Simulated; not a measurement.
# TiMoSe3: a closer look at a trial structure, part 2 of 2

Aim: for this structure of TiMoSe3, see whether it has a gap, which orbitals make up the states near it and how charge is shared.

DFT PBE, scalar-relativistic, plane waves, PAW. The steps go on from the part before.

## Step 3: Variant: ecutwfc 14.7 Ry, occupations.method cold, occupations.width 0.3, scf.algorithm density_mixing

input.yaml reads:

```yaml
crystal:
  lattice:
    - [4.9289071115, 0.0, 0.0]
    - [0.0, 4.9289071115, 0.0]
    - [0.0, 0.0, 4.9289071115]
  atoms:
    - { symbol: Ti, position: [0.0, 0.0, 0.0], spin: 2.27 }
    - { symbol: Mo, position: [0.5, 0.5, 0.5], spin: 0.94 }
    - { symbol: Se, position: [0.5, 0.5, 0.0] }
    - { symbol: Se, position: [0.0, 0.5, 0.5] }
    - { symbol: Se, position: [0.5, 0.0, 0.5] }
basis:
  ecutwfc: "14.7 Ry"
kpoints:
  mp_grid: { grid: [8, 8, 8] }
hamiltonian:
  xc: pbe
scf:
  occupations: { method: cold, width: 0.3 }
  algorithm: density_mixing
output:
  forces: true
  eigenvalues: true
  stress: true
magnetization:
  spin_polarized: true
```

On the command line:

```bash
dft run input.yaml --threads 1 --pin off --max-ram 2560MiB --backend cpu --events-out ev --progress --plain --runs-dir out
```

The program printed:

```text
Warning: basis.ecutwfc = 200.00368890801178 eV is below the records' recommended 420 eV, and the density's cutoff is lower with it unless basis.ecutrho_ratio is high enough to keep the records' density cutoff: compare with a run at a higher cutoff
Warning: where an SCF of this run starts from atoms to list the orders of its open shells, Ti (site 0, from 0) starts with 2.00 μB on its 3d shell, in the place of the 2.27 μB that the deck gives it: its open shells can hold no more by Hund's first rule. To start from spheres of the given moment, type scf.initial_density.shell_occupations: []
Warning: RAYON_NUM_THREADS=1 ignored (pool sized by the plan → 1); use --threads N
Engine: dft, x86_64-unknown-linux-gnu
Pseudopotentials: kind: paw
Pseudopotential: Ti, paw, valence charge 12, recommended cutoff 420 eV (normal), Ti.paw
Pseudopotential: Mo, paw, valence charge 14, recommended cutoff 420 eV (normal), Mo.paw
Pseudopotential: Se, paw, valence charge 16, recommended cutoff 420 eV (normal), Se.paw
Functional definition: PBE
  parameter kappa = 0.804
  parameter beta = 0.06672455060314922
  exchange = pbe_x(kappa = kappa, mu = beta*pi^2/3)
  correlation = pbe_c(beta = beta)
Crystal: 5 atoms, lattice volume = 119.743 Å³
Basis set: ecut = 200.00368890801178 eV, 751 PW (Γ), exchange–correlation on 48×48×48 points (8 copies of the dense FFT grid, shifted against one another)
Bands: 47, of which v1, the nominal top of the filled ones, is band 37 counted from 1 (36 counted from 0)
Symmetry: 48 space group operations
Space group: Pm-3m (ITA 221), of the structure as read, at distance tolerance 4.9e-5 Å
Magnetic group: BNS 221.92 (UNI 1594), of the structure as read, at distance tolerance 4.9e-5 Å
k-points: 35 of 512
Non-local potential: Ti, projectors of the file, l = 0: 3, l = 1: 2, l = 2: 3, l = 3: 1
Non-local potential: Mo, projectors of the file, l = 0: 3, l = 1: 2, l = 2: 2, l = 3: 1
Non-local potential: Se, projectors of the file, l = 0: 2, l = 1: 2, l = 2: 3, l = 3: 1
PAW form: soft (Blöchl's): semilocal exchange-correlation on the pseudo side does not see the compensation charge
PAW one-centre angular grid: Ti, 590 points (default); XC on 64 Gauss nodes
PAW one-centre angular grid: Mo, 590 points (default); XC on 64 Gauss nodes
PAW one-centre angular grid: Se, 590 points (default); XC on 64 Gauss nodes
Initial density: superposition of atomic densities (chi_scale 0.1, normalization cell, long waves kept (reshape's long-wave potential 0.01 eV rms))
Starting moments: Σ|m| = 3.21 μB on 2 of 5 sites
Initial wavefunctions: pseudopotential atomic-orbital guess
Functional: x = pbe(κ = 0.804, μ = 0.2195149727645171), c = pbe(β = 0.06672455060314922)
SCF iter   1: F=—  HF=-23848.900218 eV  |F-HF|=—  |Δ(HF+E_count)|=         —  Δρ=4.91e-2 (↑4.91e-2 ↓3.40e-2)  dr2=1.38e1  dr2_m=1.52e-1  M=2.949 μB ∫|m|=3.293 μB  β_m=0.30  ethr=3.10e-3  ⟨swp⟩=5.3  Hψ=10984  notcnv=0
Mixer restart at iter 1: flushing history
preconditioner: auto → Kerker (q_TF=auto, 2.518 Å⁻¹)  [metal: Δε(μ)=0.015 eV  Ē_g=7.244 eV  σ=0.300 eV  W_gap=0.03  n_scr=26 (ndim 8)  ℏωp=18.0 eV  f_vac=0.008  D(μ)=7.39/eV (n_scr^D=80)]
spin=Collinear: Kerker preconditioning applied to the charge; magnetization (m = ρ↑ − ρ↓) channel mixes plain (no charge-response kernel on spin).
SCF iter   2: F=—  HF=-23845.909938 eV  |F-HF|=—  |Δ(HF+E_count)|=    2.99e0  Δρ=3.39e-2 (↑3.39e-2 ↓2.45e-2)  dr2=7.33e0  dr2_m=7.14e-2  M=3.013 μB ∫|m|=3.418 μB  β_m=0.60  ethr=3.10e-3  ⟨swp⟩=2.1  Hψ=5746  notcnv=0  defer=63
SCF iter   3: F=—  HF=-23842.868487 eV  |F-HF|=—  |Δ(HF+E_count)|=    3.04e0  Δρ=1.53e-2 (↑1.53e-2 ↓6.02e-3)  dr2=2.94e-1  dr2_m=8.21e-2  M=2.929 μB ∫|m|=3.567 μB  β_m=0.62  ethr=3.10e-3  ⟨swp⟩=3.1  Hψ=7730  notcnv=0  defer=74
SCF iter   4: F=—  HF=-23843.466282 eV  |F-HF|=—  |Δ(HF+E_count)|=         —  Δρ=1.25e-2 (↑1.25e-2 ↓2.96e-3)  dr2=3.02e-1  dr2_m=5.13e-2  M=2.871 μB ∫|m|=3.520 μB  β_m=0.62  ethr=3.97e-4  ⟨swp⟩=2.1  Hψ=5332  notcnv=0  defer=55
Mixer restart at iter 4: flushing history
SCF iter   5: F=—  HF=-23843.747069 eV  |F-HF|=—  |Δ(HF+E_count)|=   2.81e-1  Δρ=8.28e-3 (↑8.28e-3 ↓1.52e-3)  dr2=2.96e-1  dr2_m=1.62e-2  M=2.864 μB ∫|m|=3.515 μB  β_m=0.81  ethr=3.97e-4  ⟨swp⟩=2.0  Hψ=3832  notcnv=0  defer=55
SCF iter   6: F=—  HF=-23843.759972 eV  |F-HF|=—  |Δ(HF+E_count)|=   1.29e-2  Δρ=3.34e-3 (↑3.34e-3 ↓1.78e-3)  dr2=2.90e-2  dr2_m=3.83e-3  M=2.931 μB ∫|m|=3.612 μB  β_m=0.86  ethr=3.97e-4  ⟨swp⟩=2.0  Hψ=5211  notcnv=0  defer=55
SCF iter   7: F=—  HF=-23843.782255 eV  |F-HF|=—  |Δ(HF+E_count)|=   2.23e-2  Δρ=1.15e-3 (↑1.15e-3 ↓9.23e-4)  dr2=1.66e-2  dr2_m=1.47e-4  M=2.945 μB ∫|m|=3.645 μB  β_m=0.93  ethr=3.93e-5  ⟨swp⟩=2.0  Hψ=5832  notcnv=0  defer=55
SCF iter   8: F=—  HF=-23843.783014 eV  |F-HF|=—  |Δ(HF+E_count)|=   7.59e-4  Δρ=3.84e-4 (↑3.84e-4 ↓2.37e-4)  dr2=5.38e-4  dr2_m=1.34e-5  M=2.970 μB ∫|m|=3.682 μB  β_m=0.96  ethr=2.24e-5  ⟨swp⟩=2.0  Hψ=4207  notcnv=0  defer=55
SCF iter   9: F=—  HF=-23843.784197 eV  |F-HF|=—  |Δ(HF+E_count)|=   1.18e-3  Δρ=1.64e-4 (↑1.64e-4 ↓1.43e-4)  dr2=1.76e-4  dr2_m=2.63e-6  M=2.972 μB ∫|m|=3.683 μB  β_m=0.98  ethr=7.27e-7  ⟨swp⟩=2.0  Hψ=5851  notcnv=0  defer=55
SCF iter  10: F=—  HF=-23843.637171 eV  |F-HF|=—  |Δ(HF+E_count)|=         —  Δρ=2.25e-3 (↑2.25e-3 ↓6.04e-4)  dr2=1.34e-2  dr2_m=1.70e-3  M=2.948 μB ∫|m|=3.709 μB  β_m=0.98  ethr=2.38e-7  ⟨swp⟩=2.0  Hψ=4501  notcnv=0  defer=55
Mixer restart at iter 10: flushing history
iteration 10: the input's own smearing fills from here on; a Gaussian of 0.3 eV has filled iterations ahead of it
SCF iter  11: F=—  HF=-23843.650136 eV  |F-HF|=—  |Δ(HF+E_count)|=   1.30e-2  S|Δr|=    0.00e0  Δρ=1.06e-2 (↑1.06e-2 ↓1.52e-3)  dr2=3.57e-1  dr2_m=2.91e-2  M=3.065 μB ∫|m|=3.953 μB  β_m=0.33  ethr=2.38e-7  ⟨swp⟩=2.9  Hψ=6274  notcnv=0  defer=55  recentre
SCF iter  12: F=—  HF=-23843.637266 eV  |F-HF|=—  |Δ(HF+E_count)|=   1.29e-2  S|Δr|=    0.00e0  Δρ=1.55e-3 (↑1.55e-3 ↓4.57e-4)  dr2=5.73e-3  dr2_m=8.65e-4  M=2.958 μB ∫|m|=3.735 μB  β_m=0.27  ethr=2.38e-7  ⟨swp⟩=2.8  Hψ=6259  notcnv=0  defer=55
SCF iter  13: F=—  HF=-23843.637534 eV  |F-HF|=—  |Δ(HF+E_count)|=   2.69e-4  S|Δr|=    0.00e0  Δρ=5.29e-4 (↑5.29e-4 ↓4.65e-4)  dr2=2.16e-4  dr2_m=1.93e-4  M=2.976 μB ∫|m|=3.774 μB  β_m=0.31  ethr=2.38e-7  ⟨swp⟩=2.0  Hψ=4725  notcnv=0  defer=55
SCF iter  14: F=—  HF=-23843.637954 eV  |F-HF|=—  |Δ(HF+E_count)|=   4.20e-4  S|Δr|=    0.00e0  Δρ=3.20e-4 (↑3.20e-4 ↓1.21e-4)  dr2=3.21e-5  dr2_m=3.62e-5  M=2.986 μB ∫|m|=3.802 μB  β_m=0.71  ethr=2.38e-7  ⟨swp⟩=2.0  Hψ=5862  notcnv=0  defer=55
SCF iter  15: F=—  HF=-23843.638145 eV  |F-HF|=—  |Δ(HF+E_count)|=   1.91e-4  S|Δr|=    0.00e0  Δρ=1.77e-4 (↑1.77e-4 ↓4.46e-5)  dr2=2.44e-5  dr2_m=9.20e-6  M=2.992 μB ∫|m|=3.816 μB  β_m=0.86  ethr=4.34e-8  ⟨swp⟩=2.0  Hψ=6032  notcnv=0  defer=55
SCF iter  16: F=—  HF=-23843.638177 eV  |F-HF|=—  |Δ(HF+E_count)|=   3.18e-5  S|Δr|=    0.00e0  Δρ=1.05e-4 (↑1.05e-4 ↓3.05e-5)  dr2=1.52e-5  dr2_m=4.27e-6  M=2.992 μB ∫|m|=3.815 μB  β_m=0.93  ethr=3.30e-8  ⟨swp⟩=2.1  Hψ=5852  notcnv=0  defer=55
SCF iter  17: F=—  HF=-23843.638184 eV  |F-HF|=—  |Δ(HF+E_count)|=   7.14e-6  S|Δr|=    0.00e0  Δρ=4.44e-5 (↑4.44e-5 ↓1.49e-5)  dr2=3.10e-6  dr2_m=7.33e-7  M=2.989 μB ∫|m|=3.810 μB  β_m=0.96  ethr=2.05e-8  ⟨swp⟩=2.0  Hψ=4384  notcnv=0  defer=55
SCF iter  18: F=—  HF=-23843.638185 eV  |F-HF|=—  |Δ(HF+E_count)|=   8.02e-7  S|Δr|=    0.00e0  Δρ=1.04e-5 (↑1.04e-5 ↓3.44e-6)  dr2=5.23e-7  dr2_m=2.71e-8  M=2.988 μB ∫|m|=3.808 μB  β_m=0.98  ethr=4.19e-9  ⟨swp⟩=2.0  Hψ=5060  notcnv=0  defer=55
SCF iter  19: F=-23843.638185 eV  HF=-23843.638185 eV  |F-HF|=6.35e-8  |Δ(HF+E_count)|=   2.21e-9  S|Δr|=    0.00e0  Δρ=3.60e-6 (↑3.60e-6 ↓1.60e-6)  dr2=7.41e-8  dr2_m=3.08e-9  M=2.988 μB ∫|m|=3.808 μB  ethr=1.35e-10  ⟨swp⟩=4.6  Hψ=10376  notcnv=0
SCF 1 converged in 19 iterations: F = -23843.638185 eV  dr2 = 7.41e-8
this state was not tested for a lower state beside it, because cold or Methfessel-Paxton smearing, or corrected tetrahedra, fill the levels in a way that the test cannot read (fill_not_monotonic; see scf.lower_state_search)
SCF converged after 19 iterations
Magnetization: 2.9881 μB (38.4940 up, 35.5060 down)
Absolute magnetization: 3.7868 μB (∫|ρ↑−ρ↓|, with the PAW one-centre terms)
Spin contamination: 0.1961 ħ² per cell (⟨S²⟩ above its minimum at these occupations)
Per-site moments (μB) at R_I (Å): [(2.0578631683514788, 1.4376712524818525), (0.8072790568472009, 1.0165870917468751), (-0.09962439125905481, 1.0165870917468751), (-0.09962439125905405, 1.0165870917468751), (-0.09962439125905465, 1.0165870917468751)]
Free energy (F): -23843.638185 eV
Harris-Foulkes:  -23843.638185 eV  (|F-HF|=6.35e-8)
Internal energy: -23843.625995 eV  (E = F + TS)
E sigma→0 (E₀):  -23843.634121 eV
Entropy (-TS):   -0.012190 eV (-2.438 meV/atom)
Fermi energy:    9.788970 eV
--- Per-component energies (eV) ---
  E_band       = -1618.119744
  E_kinetic    = 1090.641061
  E_local      = -9883.088249  (includes V_loc(G=0)·N_el)
  E_nonlocal   = -1536.890697
  E_hartree    = 4625.204251
  E_xc         = -596.270676
  E_vxc        = -648.509213  (∫ρ·V_xc dr)
  E_paw        = -10081.866814  (= ΣΔE_a)
  E_vpaw       = 109.357041  (= ΣTr[D̂ρ^β])
  E_aug_tail   = -0.031692  (compensation charges beyond the density's cutoff)
  E_ewald      = -7461.323179
  E_smearing   = -0.012190  (= −TS)
  E_closure    = 0.000000  (closes the sum)
  Σ components = -23843.638185   (vs F -23843.638185, Δ=0.00e0)
--- Forces (eV/Å), atoms counted from 1 ---
  atom   1  Ti    -0.00000000     0.00000000     0.00000000
  atom   2  Mo     0.00000000     0.00000000     0.00000000
  atom   3  Se     0.00000000    -0.00000000     0.00000000
  atom   4  Se     0.00000000    -0.00000000    -0.00000000
  atom   5  Se     0.00000000    -0.00000000    -0.00000000
  max |Σ_I F_I| component: 1.73e-28 eV/Å
--- Stress (GPa, compression-positive) ---
        0.545938       0.000000       0.000000
        0.000000       0.545938       0.000000
        0.000000       0.000000       0.545938
  P = ⅓ Tr σ = 0.5459 GPa (5.459 kbar)
--- Band table (eV; the first three rows and the last of 70) ---
  k-point 0 ↑: bands = ["-53.3070", "-50.2247", "-41.2165", "-41.2007", "-41.2007", "-41.1872", "-41.1872", "-41.1872", "-41.1117", "-41.1051", "-41.1051", "-41.1051", "-41.0813", "-41.0813", "-41.0054", "-41.0054", "-41.0054", "-26.9211", "-26.9211", "-26.9211", "-25.7816", "-25.7816", "-25.7816", "-4.5430", "-3.1414", "-3.1414", "5.3841", "5.3841", "5.3841", "7.8331", "7.8331", "7.8331", "8.2205", "8.2205", "8.2205", "9.0047", "9.0047", "9.0047", "9.1169", "9.1169", "9.5140", "9.8411", "9.8411", "9.8411", "10.1525", "10.1525", "14.8451"]
  k-point 1 ↑: bands = ["-53.3081", "-50.2251", "-41.2157", "-41.2086", "-41.2086", "-41.2077", "-41.1993", "-41.1922", "-41.1513", "-41.1269", "-41.1269", "-41.1073", "-41.0948", "-41.0787", "-41.0343", "-41.0343", "-41.0108", "-26.9422", "-26.9251", "-26.9251", "-25.8199", "-25.7942", "-25.7942", "-4.4855", "-3.1454", "-3.1401", "5.1692", "5.4053", "5.4053", "7.3247", "7.3247", "7.8462", "7.9571", "8.0577", "8.5687", "8.5687", "9.1772", "9.1772", "9.2642", "9.3623", "9.8077", "9.8447", "9.8447", "9.8933", "10.1477", "10.7765", "15.2293"]
  k-point 2 ↑: bands = ["-53.3100", "-50.2256", "-41.2344", "-41.2344", "-41.2242", "-41.2167", "-41.2108", "-41.1715", "-41.1570", "-41.1468", "-41.1468", "-41.1266", "-41.1019", "-41.0990", "-41.0429", "-41.0429", "-41.0377", "-26.9476", "-26.9476", "-26.9177", "-25.8311", "-25.8311", "-25.7926", "-4.3389", "-3.1594", "-3.1278", "4.7397", "5.4901", "5.4901", "6.7305", "6.7305", "6.9993", "7.5483", "7.8694", "8.6119", "8.6119", "9.4948", "9.6634", "9.6919", "9.7523", "9.7523", "10.0515", "10.0515", "10.1176", "10.6970", "11.4555", "14.7683"]
  k-point 34 ↓: bands = ["-52.6962", "-48.5246", "-41.1731", "-41.1731", "-41.1731", "-41.1230", "-41.1230", "-41.1146", "-41.1146", "-41.1146", "-41.0158", "-41.0158", "-41.0158", "-41.0097", "-41.0097", "-41.0097", "-40.9965", "-26.1261", "-26.1261", "-26.1261", "-23.8858", "-23.8858", "-23.8858", "-3.2054", "-3.2054", "-3.2054", "3.3081", "4.5670", "4.5670", "4.5670", "4.8278", "4.8278", "9.6435", "9.6435", "9.6435", "10.5056", "11.1524", "11.1524", "11.1524", "11.4772", "11.4772", "11.4772", "11.8925", "11.8925", "16.5118", "16.5118", "16.5118"]
```

Wall time 6.2 s (1 thread of AMD EPYC 9R45 (Zen 5), shared host); peak memory 0.46 GiB.

| run | ending | energy change | pressure (GPa) | gap (eV) | abs. moment (μB) | force (eV/Å) | cycles | time |
| --- | --- | --- | --- | --- | --- | --- | --- | --- |
| step 2 | converged | 0 | 0.0 | 0.00 | 3.84 | 0.00 | - | 3.5 min |
| variant | converged | +3.54 eV/atom (σ→0) | 0.5 | 0.00 | 3.79 | 0.00 | 19 | 6.2 s |

Changing the cutoff, smearing and solver moves the energy by +3.54 eV/atom (σ→0 values), and the pressure goes from 0.0 to 0.5 GPa and the absolute moment goes from 3.84 to 3.79 μB. More than one kind of setting changed, and this run alone doesn't tell their shares apart. The log warns that the cutoff is under what these potentials recommend, so the shift holds truncation error. The variant is not converged in its settings.

## Step 4: Outcome

This closing draws on all 2 parts.

```
                 quantity                           value
                      gap                    none (metal)
states at the Fermi level            7.86 per eV per cell
            Bader charges  Ti +1.24, Mo +1.14, Se -0.79 e
```

It comes out metallic. Of the projected weight within 0.25 eV of the Fermi level, the largest part is Ti 3d (61 %) and Mo 4d (21 %). Charge transfer between the atoms is strong (Bader charges up to 1.2 e). Other magnetic orders were not searched.
